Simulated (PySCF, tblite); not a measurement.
# C₃H₈N₂: metal-cation adducts

What do calculations give for the metal-cation adducts of C₃H₈N₂ (`NNC1CC1`)?

Computed with tblite 0.8.0 and PySCF 2.14.0 and routines of our own; the level stands in each step. Atoms count from 0.

## 1. The starting structure

13 atoms, charge 0, multiplicity 1; geometry from: start built from the parent or by distance geometry.

## 2. Relaxing the molecule with GFN2-xTB

What the job is given:

```
{"job": {"kind": "relax", "xc": "GFN2-xTB", "basis": "xTB"}, "charge": 0, "multiplicity": 1}
N      2.025500    -0.263100    -0.579100
N      0.955500    -0.774500     0.232700
C     -0.294000    -0.399500    -0.344200
C     -0.924100     0.961900    -0.054600
C     -1.543000    -0.309200     0.527700
H      2.908200    -0.642300    -0.319300
H      2.085200     0.765200    -0.509900
H      1.043300    -0.462600     1.234400
H     -0.460500    -0.789800    -1.352800
H     -1.447300     1.457800    -0.831600
H     -0.415300     1.602300     0.648200
H     -1.454000    -0.505600     1.577800
H     -2.488300    -0.639500     0.105000
```

On the command line:

```sh
OMP_NUM_THREADS=1 python redox_run.py task.json out
```

One launch serves the whole session: the jobs run in the order shown.

The program printed:

```text
step      E/eV     max force
  0    -442.58185    1.500
  1    -442.64041    0.542
  2    -442.65432    0.358
  3    -442.66654    0.245
  4    -442.67131    0.185
  5    -442.67443    0.143
  6    -442.67610    0.109
  7    -442.67703    0.080
  8    -442.67761    0.068
  9    -442.67810    0.062
 10    -442.67849    0.049
 11    -442.67886    0.045
 12    -442.67932    0.057
 13    -442.67989    0.067
 14    -442.68043    0.063
 15    -442.68080    0.041
 16    -442.68107    0.048
 17    -442.68137    0.048
 18    -442.68174    0.058
 19    -442.68217    0.057
 20    -442.68262    0.049
 21    -442.68305    0.055
 22    -442.68343    0.047
 23    -442.68372    0.036
 24    -442.68390    0.032
 25    -442.68404    0.030
 26    -442.68417    0.031
 27    -442.68430    0.037
 28    -442.68443    0.029
 29    -442.68455    0.031
 30    -442.68465    0.025
 31    -442.68473    0.023
 32    -442.68481    0.026
 33    -442.68489    0.031
 34    -442.68499    0.030
 35    -442.68508    0.025
 36    -442.68515    0.026
 37    -442.68521    0.023
 38    -442.68528    0.023
 39    -442.68534    0.020
 40    -442.68541    0.017
 41    -442.68545    0.019
 42    -442.68549    0.019
 43    -442.68552    0.015
 44    -442.68555    0.014
 45    -442.68556    0.010
 46    -442.68557    0.008
```

Along the way: (not every step is listed)

| step | energy from step 0 (eV) | largest force (eV/Å) |
| --- | --- | --- |
| 0 | 0.0000 | 1.5000 |
| 1 | -0.0586 | 0.5416 |
| 2 | -0.0725 | 0.3577 |
| 3 | -0.0847 | 0.2454 |
| 4 | -0.0895 | 0.1855 |
| 5 | -0.0926 | 0.1431 |
| 6 | -0.0943 | 0.1089 |
| 7 | -0.0952 | 0.0801 |
| 8 | -0.0958 | 0.0684 |
| 11 | -0.0970 | 0.0454 |
| 14 | -0.0986 | 0.0633 |
| 17 | -0.0995 | 0.0477 |
| 20 | -0.1008 | 0.0487 |
| 23 | -0.1019 | 0.0364 |
| 26 | -0.1023 | 0.0306 |
| 29 | -0.1027 | 0.0309 |
| 32 | -0.1030 | 0.0262 |
| 35 | -0.1032 | 0.0251 |
| 38 | -0.1034 | 0.0227 |
| 41 | -0.1036 | 0.0186 |
| 42 | -0.1036 | 0.0185 |
| 43 | -0.1037 | 0.0146 |
| 44 | -0.1037 | 0.0136 |
| 45 | -0.1037 | 0.0102 |
| 46 | -0.1037 | 0.0082 |

Distances of close pairs at the start and the end, largest changes first:

| bond | before (Å) | after (Å) | change (Å) |
| --- | --- | --- | --- |
| C2–C4 | 1.526 | 1.493 | -0.033 |
| N1–H7 | 1.053 | 1.024 | -0.029 |
| C3–C4 | 1.529 | 1.503 | -0.026 |
| C2–C3 | 1.528 | 1.509 | -0.019 |
| N0–H5 | 0.995 | 1.014 | +0.019 |
| C3–H9 | 1.060 | 1.079 | +0.019 |
| N0–N1 | 1.437 | 1.423 | -0.014 |
| C2–H8 | 1.094 | 1.082 | -0.012 |

The final coordinates are the input of the step that follows.

## 3. Vibrational analysis with GFN2-xTB

What the job is given:

```
{"job": {"kind": "ir", "xc": "GFN2-xTB", "basis": "xTB"}, "charge": 0, "multiplicity": 1}
N      2.023498    -0.244881    -0.580008
N      0.950476    -0.731680     0.217897
C     -0.311217    -0.364363    -0.344881
C     -0.971146     0.959211    -0.047854
C     -1.524928    -0.316293     0.522513
H      2.857088    -0.776526    -0.352692
H      2.211792     0.748313    -0.429203
H      1.004598    -0.415253     1.190346
H     -0.404806    -0.756474    -1.349246
H     -1.516435     1.455339    -0.835206
H     -0.477898     1.638221     0.633315
H     -1.397450    -0.493456     1.580179
H     -2.452347    -0.701186     0.129086
```

The program printed:

```text
mode    cm-1     km/mol
  1      92.8      6.25
  2     212.7     34.37
  3     270.5     25.55
  4     397.7      7.53
  5     472.8      5.49
  6     789.8     10.92
  7     813.3     46.41
  8     855.1      3.20
  9     878.0     34.39
 10     955.3     98.11
 11     964.5     26.56
 12    1021.2     14.24
 13    1055.6      0.52
 14    1081.1      2.18
 15    1089.8      1.36
 16    1126.5      0.75
 17    1152.3      0.15
 18    1193.1      4.26
 19    1223.9      9.61
 20    1241.4      4.18
 21    1329.3     20.70
 22    1421.3     15.67
 23    1438.9      0.15
 24    1487.3     12.41
 25    1548.2     15.69
 26    3058.6     10.68
 27    3074.7     30.53
 28    3087.1     19.44
 29    3097.2     22.34
 30    3111.7     62.89
 31    3206.7     54.60
 32    3254.4     35.49
 33    3395.4      7.21
ZPE 295.466  H(298)-E 313.015  G(298)-E 220.509 kJ/mol  S 310.27 J/(mol K)
```

The strongest bands and the atoms that carry them (share of the mass-weighted mode):

| cm⁻¹ | km/mol | atoms |
| --- | --- | --- |
| 213 | 34.4 | H6 35 %, H5 20 % |
| 813 | 46.4 | H7 24 %, N1 17 %, H12 15 %, H11 12 % |
| 878 | 34.4 | H7 24 %, H12 14 %, H6 12 %, N1 11 % |
| 955 | 98.1 | C2 21 %, H5 16 %, H6 10 %, N0 10 % |
| 3075 | 30.5 | H10 81 % |
| 3112 | 62.9 | H12 46 %, H9 26 %, H11 11 % |
| 3207 | 54.6 | H7 92 % |
| 3254 | 35.5 | H6 92 % |

## 4. Relaxing the molecule at PBE0-D3(BJ)/def2-SVP

The job, as its differences from that of step 3:

```diff
@@ -1,2 +1,2 @@
-{"job": {"kind": "ir", "xc": "GFN2-xTB", "basis": "xTB"}, "charge": 0, "multiplicity": 1}
+{"job": {"xc": "PBE0", "basis": "def2-SVP", "d3": "d3bj", "grid": 1, "kind": "geom"}, "charge": 0, "multiplicity": 1}
 N      2.023498    -0.244881    -0.580008
```

The program printed:

```text
step   0  E = -228.13226328  max force = 0.012308
step   1  E = -228.13353921  max force = 0.004500
step   2  E = -228.13363953  max force = 0.001503
step   3  E = -228.13366121  max force = 0.000541
step   4  E = -228.13366649  max force = 0.000206
optimisation converged
```

It took 25 s on 1 thread of Intel Xeon Platinum 8259CL at 2.50GHz, shared host.

Relaxation path:

| step | energy from step 0 (eV) | largest force component (eV/Å) |
| --- | --- | --- |
| 0 | 0.0000 | 0.6329 |
| 1 | -0.0347 | 0.2314 |
| 2 | -0.0374 | 0.0773 |
| 3 | -0.0380 | 0.0278 |
| 4 | -0.0382 | 0.0106 |

Close pairs (by a distance rule), those that changed most:

| bond | before (Å) | after (Å) | change (Å) |
| --- | --- | --- | --- |
| N0–N1 | 1.423 | 1.399 | -0.024 |
| C3–H9 | 1.079 | 1.094 | +0.015 |
| C4–H11 | 1.080 | 1.095 | +0.015 |
| C4–H12 | 1.078 | 1.093 | +0.014 |
| C3–H10 | 1.081 | 1.095 | +0.014 |
| C2–H8 | 1.082 | 1.095 | +0.013 |
| N1–C2 | 1.430 | 1.426 | -0.004 |
| C3–C4 | 1.503 | 1.507 | +0.004 |

The next job starts from the end point, and lists it.

| at the end point | value |
| --- | --- |
| point group (found at 0.08 Å tolerance) | C1 |
| rotational constants (GHz, main isotopes) | 13.112, 3.381, 3.028 |
| dipole moment (D) | 1.84 |

## 5. Single point (C3H8N2): B3LYP-D3(BJ)/def2-TZVP

Geometry: PBE0-D3(BJ)/def2-SVP.

What the job is given:

```
{"job": {"kind": "sp", "xc": "B3LYP", "basis": "def2-TZVP", "d3": "d3bj", "grid": 2}, "charge": 0, "multiplicity": 1}
N      2.032689    -0.073901    -0.478721
N      0.973379    -0.714667     0.172074
C     -0.288629    -0.374714    -0.397333
C     -0.992244     0.921876    -0.077401
C     -1.500487    -0.386541     0.470351
H      2.889115    -0.599054    -0.326749
H      2.178922     0.886355    -0.156102
H      0.956028    -0.550342     1.180433
H     -0.397650    -0.746309    -1.421717
H     -1.565463     1.421865    -0.863105
H     -0.504832     1.603955     0.626581
H     -1.359374    -0.579536     1.538796
H     -2.425828    -0.806692     0.068702
```

The program printed:

```text
coarse grid: 10344 points
cycle   1  E = -228.6243741535  dE =  6.159e-01  |g| = 4.464e-01  |ddm| = 2.545e+00
cycle   2  E = -228.6029134248  dE =  2.146e-02  |g| = 5.493e-01  |ddm| = 1.117e+00
cycle   3  E = -228.6750888950  dE = -7.218e-02  |g| = 5.427e-02  |ddm| = 6.329e-01
cycle   4  E = -228.6755756004  dE = -4.867e-04  |g| = 2.231e-02  |ddm| = 7.499e-02
cycle   5  E = -228.6756720370  dE = -9.644e-05  |g| = 8.561e-03  |ddm| = 2.397e-02
cycle   6  E = -228.6756886233  dE = -1.659e-05  |g| = 1.254e-03  |ddm| = 7.974e-03
cycle   7  E = -228.6756889438  dE = -3.205e-07  |g| = 4.464e-04  |ddm| = 1.932e-03
final grid: 98584 points
cycle   8  E = -228.6658019412  dE = -5.971e-05  |g| = 6.436e-03  |ddm| = 7.120e-02
cycle   9  E = -228.6657954760  dE =  6.465e-06  |g| = 8.310e-03  |ddm| = 1.411e-02
cycle  10  E = -228.6658112592  dE = -1.578e-05  |g| = 5.730e-04  |ddm| = 8.230e-03
cycle  11  E = -228.6658113082  dE = -4.899e-08  |g| = 3.266e-04  |ddm| = 7.722e-04
cycle  12  E = -228.6658113327  dE = -2.454e-08  |g| = 5.576e-05  |ddm| = 2.698e-04
cycle  13  E = -228.6658113334  dE = -6.281e-10  |g| = 1.461e-05  |ddm| = 6.209e-05
converged SCF energy = -228.6658113334
```

Run time: 17 s. Hardware: 1 thread of Intel Xeon Platinum 8259CL at 2.50GHz, shared host; peak memory 0.65 GiB.

## 6. Relaxing the molecule with GFN2-xTB

This step treats C3H8AlN2+, `NNC1CC1.[Al+]`.

What the job is given:

```
{"job": {"kind": "relax", "xc": "GFN2-xTB", "basis": "xTB"}, "charge": 1, "multiplicity": 1}
N      2.048900    -0.080000    -0.484000
N      0.962600    -0.706000     0.149100
C     -0.271200    -0.382300    -0.394100
C     -0.994700     0.936500    -0.098000
C     -1.503700    -0.390400     0.481700
H      2.878100    -0.600800    -0.335500
H      2.179300     0.892200    -0.167100
H      0.967500    -0.541300     1.185500
H     -0.388600    -0.753100    -1.422900
H     -1.574800     1.419200    -0.857800
H     -0.511700     1.600000     0.619700
H     -1.367800    -0.586200     1.538700
H     -2.437000    -0.804300     0.085300
Al     2.239700     0.028100    -2.491000
```

The program printed:

```text
step      E/eV     max force
  0    -459.23247    2.294
  1    -459.37794    0.840
  2    -459.40028    0.320
  3    -459.41170    0.260
  4    -459.41709    0.244
  5    -459.42622    0.220
  6    -459.43332    0.221
  7    -459.43961    0.208
  8    -459.44434    0.214
  9    -459.44944    0.213
 10    -459.45506    0.205
 11    -459.46055    0.192
 12    -459.46506    0.179
 13    -459.46902    0.188
 14    -459.47386    0.202
 15    -459.48024    0.238
 16    -459.48672    0.229
 17    -459.49153    0.171
 18    -459.49460    0.117
 19    -459.49683    0.107
 20    -459.49915    0.143
 21    -459.50166    0.162
 22    -459.50435    0.123
 23    -459.50737    0.125
 24    -459.51044    0.122
 25    -459.51288    0.116
 26    -459.51480    0.132
 27    -459.51708    0.134
 28    -459.52080    0.158
 29    -459.52714    0.252
 30    -459.53711    0.388
 31    -459.54909    0.443
 32    -459.56202    0.303
 33    -459.57512    0.504
 34    -459.59950    0.486
 35    -459.62114    0.485
 36    -459.62869    0.962
 37    -459.66059    0.465
 38    -459.67990    0.280
 39    -459.70539    0.339
 40    -459.71938    0.403
 41    -459.73704    0.436
 42    -459.75514    0.388
 43    -459.77604    0.353
 44    -459.79307    0.289
 45    -459.80726    0.361
 46    -459.82113    0.357
 47    -459.83877    0.386
 48    -459.86254    0.370
 49    -459.87954    0.347
 50    -459.89091    0.289
 51    -459.89628    0.242
 52    -459.89967    0.133
 53    -459.90274    0.129
 54    -459.90517    0.145
 55    -459.90673    0.136
 56    -459.90809    0.079
 57    -459.90926    0.082
 58    -459.91035    0.091
 59    -459.91149    0.104
 60    -459.91304    0.105
 61    -459.91522    0.098
 62    -459.91812    0.118
 63    -459.92151    0.132
 64    -459.92491    0.147
 65    -459.92806    0.191
 66    -459.93218    0.204
 67    -459.93522    0.270
 68    -459.94181    0.141
 69    -459.94810    0.142
 70    -459.95002    0.135
 71    -459.95338    0.151
 72    -459.95696    0.167
 73    -459.96119    0.149
 74    -459.96461    0.259
 75    -459.96727    0.194
 76    -459.97105    0.132
 77    -459.97431    0.152
 78    -459.97803    0.179
 79    -459.98185    0.170
 80    -459.98569    0.159
 81    -459.99057    0.191
 82    -459.99558    0.159
 83    -459.99962    0.142
 84    -460.00245    0.150
 85    -460.00524    0.162
 86    -460.00803    0.142
 87    -460.01009    0.100
 88    -460.01152    0.086
 89    -460.01299    0.107
 90    -460.01492    0.122
 91    -460.01762    0.138
 92    -460.02018    0.119
 93    -460.02224    0.100
 94    -460.02346    0.079
 95    -460.02430    0.062
 96    -460.02474    0.066
 97    -460.02541    0.085
 98    -460.02609    0.087
 99    -460.02699    0.085
100    -460.02787    0.065
101    -460.02850    0.057
102    -460.02901    0.066
103    -460.02953    0.056
104    -460.03005    0.056
105    -460.03042    0.045
106    -460.03065    0.035
107    -460.03078    0.024
108    -460.03089    0.027
109    -460.03099    0.030
110    -460.03107    0.018
111    -460.03111    0.010
```

The steps of the relaxation: (not every step is listed)

| step | energy from step 0 (eV) | largest force (eV/Å) |
| --- | --- | --- |
| 0 | 0.0000 | 2.2943 |
| 1 | -0.1455 | 0.8404 |
| 2 | -0.1678 | 0.3204 |
| 3 | -0.1792 | 0.2600 |
| 4 | -0.1846 | 0.2436 |
| 5 | -0.1938 | 0.2196 |
| 6 | -0.2009 | 0.2208 |
| 7 | -0.2071 | 0.2082 |
| 8 | -0.2119 | 0.2137 |
| 17 | -0.2591 | 0.1712 |
| 26 | -0.2823 | 0.1321 |
| 35 | -0.3887 | 0.4847 |
| 44 | -0.5606 | 0.2885 |
| 53 | -0.6703 | 0.1290 |
| 62 | -0.6857 | 0.1184 |
| 71 | -0.7209 | 0.1514 |
| 80 | -0.7532 | 0.1594 |
| 89 | -0.7805 | 0.1067 |
| 98 | -0.7936 | 0.0871 |
| 106 | -0.7982 | 0.0354 |
| 107 | -0.7983 | 0.0238 |
| 108 | -0.7984 | 0.0275 |
| 109 | -0.7985 | 0.0296 |
| 110 | -0.7986 | 0.0179 |
| 111 | -0.7986 | 0.0097 |

Distances of close pairs at the start and the end, largest changes first:

| bond | before (Å) | after (Å) | change (Å) |
| --- | --- | --- | --- |
| N1–Al13 | 3.023 | 2.094 | -0.929 |
| N0–Al13 | 2.019 | 2.091 | +0.072 |
| N1–C2 | 1.386 | 1.451 | +0.065 |
| N0–N1 | 1.405 | 1.450 | +0.045 |
| N0–H5 | 0.990 | 1.026 | +0.036 |
| C3–C4 | 1.535 | 1.500 | -0.035 |
| C2–C3 | 1.533 | 1.502 | -0.031 |
| N1–H7 | 1.049 | 1.023 | -0.026 |

The final coordinates are the input of the step that follows.

## 7. Infrared spectrum with GFN2-xTB

What the job is given:

```
{"job": {"kind": "ir", "xc": "GFN2-xTB", "basis": "xTB"}, "charge": 1, "multiplicity": 1}
N      2.061946     0.207571    -0.647903
N      1.037020    -0.672079    -0.120811
C     -0.275820    -0.218803    -0.542501
C     -0.909900     0.949744     0.157121
C     -1.442500    -0.436081     0.367968
H      2.883072     0.199644    -0.032534
H      1.735256     1.180520    -0.701880
H      1.050803    -0.708887     0.901760
H     -0.404186    -0.333979    -1.619112
H     -1.492950     1.643791    -0.427198
H     -0.375320     1.417836     0.972022
H     -1.267881    -0.919444     1.317109
H     -2.387232    -0.701169    -0.078068
Al     2.014245    -1.577263    -1.736617
```

The program printed:

```text
mode    cm-1     km/mol
  1      71.8      1.61
  2     105.0      0.48
  3     229.3      5.70
  4     257.9     23.50
  5     333.3     32.04
  6     374.0     49.50
  7     444.1     23.99
  8     475.5      3.93
  9     784.7      6.26
 10     839.1     23.52
 11     858.8      3.10
 12     941.2     53.66
 13     993.3      2.77
 14     998.0     16.44
 15    1028.1      2.50
 16    1054.1     36.40
 17    1063.9     29.65
 18    1079.1     17.36
 19    1087.4      4.74
 20    1104.6     18.53
 21    1139.4      1.17
 22    1192.8      5.64
 23    1213.2      0.71
 24    1283.9     25.27
 25    1371.9     13.67
 26    1427.9     12.58
 27    1437.1    110.34
 28    1474.1      6.16
 29    2950.3     28.15
 30    3081.7      8.64
 31    3101.8      4.20
 32    3118.3      1.26
 33    3130.8      1.73
 34    3205.2     29.72
 35    3227.7     68.40
 36    3248.5     21.40
ZPE 297.437  H(298)-E 318.727  G(298)-E 215.972 kJ/mol  S 344.64 J/(mol K)
```

Which atoms move in the most intense modes:

| cm⁻¹ | km/mol | atoms |
| --- | --- | --- |
| 333 | 32.0 | H5 48 %, H6 30 % |
| 374 | 49.5 | Al13 39 %, N0 37 %, H6 17 % |
| 941 | 53.7 | H7 54 % |
| 1054 | 36.4 | H8 29 %, H5 22 %, H9 13 % |
| 1064 | 29.6 | H8 29 %, C2 17 %, H5 17 % |
| 1437 | 110.3 | H6 48 %, H5 44 % |
| 3205 | 29.7 | H6 93 % |
| 3228 | 68.4 | H5 88 % |

## 8. Optimising the geometry at PBE0-D3(BJ)/def2-SVP

This step treats C₃H₈AlN₂+, `NNC1CC1.[Al+]`.

The job, as its differences from that of step 7:

```diff
@@ -1,2 +1,2 @@
-{"job": {"kind": "ir", "xc": "GFN2-xTB", "basis": "xTB"}, "charge": 1, "multiplicity": 1}
+{"job": {"xc": "PBE0", "basis": "def2-SVP", "d3": "d3bj", "grid": 1, "kind": "geom"}, "charge": 1, "multiplicity": 1}
 N      2.061946     0.207571    -0.647903
```

The program printed:

```text
step   0  E = -470.16220566  max force = 0.015492
step   1  E = -470.16597011  max force = 0.004847
step   2  E = -470.16643793  max force = 0.001679
step   3  E = -470.16649518  max force = 0.000512
step   4  E = -470.16649717  max force = 0.000145
optimisation converged
```

Run time: 41 s. Hardware: 1 thread of Intel Xeon Platinum 8259CL at 2.50GHz, shared host.

Relaxation path:

| step | energy from step 0 (eV) | largest force component (eV/Å) |
| --- | --- | --- |
| 0 | 0.0000 | 0.7966 |
| 1 | -0.1024 | 0.2492 |
| 2 | -0.1152 | 0.0863 |
| 3 | -0.1167 | 0.0263 |
| 4 | -0.1168 | 0.0075 |

Close pairs (by a distance rule), those that changed most:

| bond | before (Å) | after (Å) | change (Å) |
| --- | --- | --- | --- |
| N0–Al13 | 2.091 | 2.220 | +0.129 |
| N1–Al13 | 2.094 | 2.195 | +0.101 |
| C4–H11 | 1.079 | 1.094 | +0.015 |
| C4–H12 | 1.078 | 1.092 | +0.014 |
| C3–H9 | 1.078 | 1.093 | +0.014 |
| C3–H10 | 1.081 | 1.095 | +0.013 |
| N0–N1 | 1.450 | 1.439 | -0.011 |
| C2–H8 | 1.090 | 1.098 | +0.007 |

The next job starts from the end point, and lists it.

| at the end point | value |
| --- | --- |
| point group (found at 0.08 Å tolerance) | C1 |
| rotational constants (GHz, main isotopes) | 6.755, 1.683, 1.491 |

## 9. Single point (C₃H₈AlN₂+): B3LYP-D3(BJ)/def2-TZVP

Geometry: PBE0-D3(BJ)/def2-SVP.

What the job is given:

```
{"job": {"kind": "sp", "xc": "B3LYP", "basis": "def2-TZVP", "d3": "d3bj", "grid": 2}, "charge": 1, "multiplicity": 1}
N      2.086747     0.196345    -0.562527
N      1.021214    -0.674861    -0.142658
C     -0.281733    -0.194295    -0.556024
C     -0.913736     0.981166     0.138536
C     -1.443912    -0.404839     0.353668
H      2.831527     0.230884     0.138368
H      1.748957     1.153104    -0.717648
H      1.047235    -0.859327     0.862112
H     -0.450346    -0.305548    -1.635036
H     -1.491396     1.681261    -0.469917
H     -0.372995     1.445651     0.969260
H     -1.261095    -0.877054     1.323987
H     -2.393707    -0.691027    -0.103384
Al     2.093728    -1.655014    -1.788117
```

The program printed:

```text
coarse grid: 11968 points
cycle   1  E = -470.8862599887  dE =  8.897e-01  |g| = 3.919e-01  |ddm| = 2.615e+00
cycle   2  E = -470.8796720118  dE =  6.588e-03  |g| = 4.321e-01  |ddm| = 1.062e+00
cycle   3  E = -470.9248613258  dE = -4.519e-02  |g| = 8.109e-02  |ddm| = 3.933e-01
cycle   4  E = -470.9260328042  dE = -1.171e-03  |g| = 2.918e-02  |ddm| = 6.700e-02
cycle   5  E = -470.9261810540  dE = -1.482e-04  |g| = 1.150e-02  |ddm| = 2.649e-02
cycle   6  E = -470.9262096137  dE = -2.856e-05  |g| = 1.386e-03  |ddm| = 9.790e-03
cycle   7  E = -470.9262099603  dE = -3.466e-07  |g| = 7.770e-04  |ddm| = 1.997e-03
final grid: 110480 points
cycle   8  E = -470.9147291420  dE = -6.011e-05  |g| = 7.134e-03  |ddm| = 7.202e-02
cycle   9  E = -470.9147208703  dE =  8.272e-06  |g| = 9.228e-03  |ddm| = 1.063e-02
cycle  10  E = -470.9147401479  dE = -1.928e-05  |g| = 8.053e-04  |ddm| = 6.436e-03
cycle  11  E = -470.9147402617  dE = -1.138e-07  |g| = 3.739e-04  |ddm| = 9.879e-04
cycle  12  E = -470.9147402939  dE = -3.219e-08  |g| = 6.471e-05  |ddm| = 2.938e-04
cycle  13  E = -470.9147402948  dE = -8.629e-10  |g| = 1.258e-05  |ddm| = 6.190e-05
converged SCF energy = -470.9147402948
```

It took 22 s on 1 thread of Intel Xeon Platinum 8259CL at 2.50GHz, shared host; peak memory 0.72 GiB.

(Continued in part 2 of 3.)
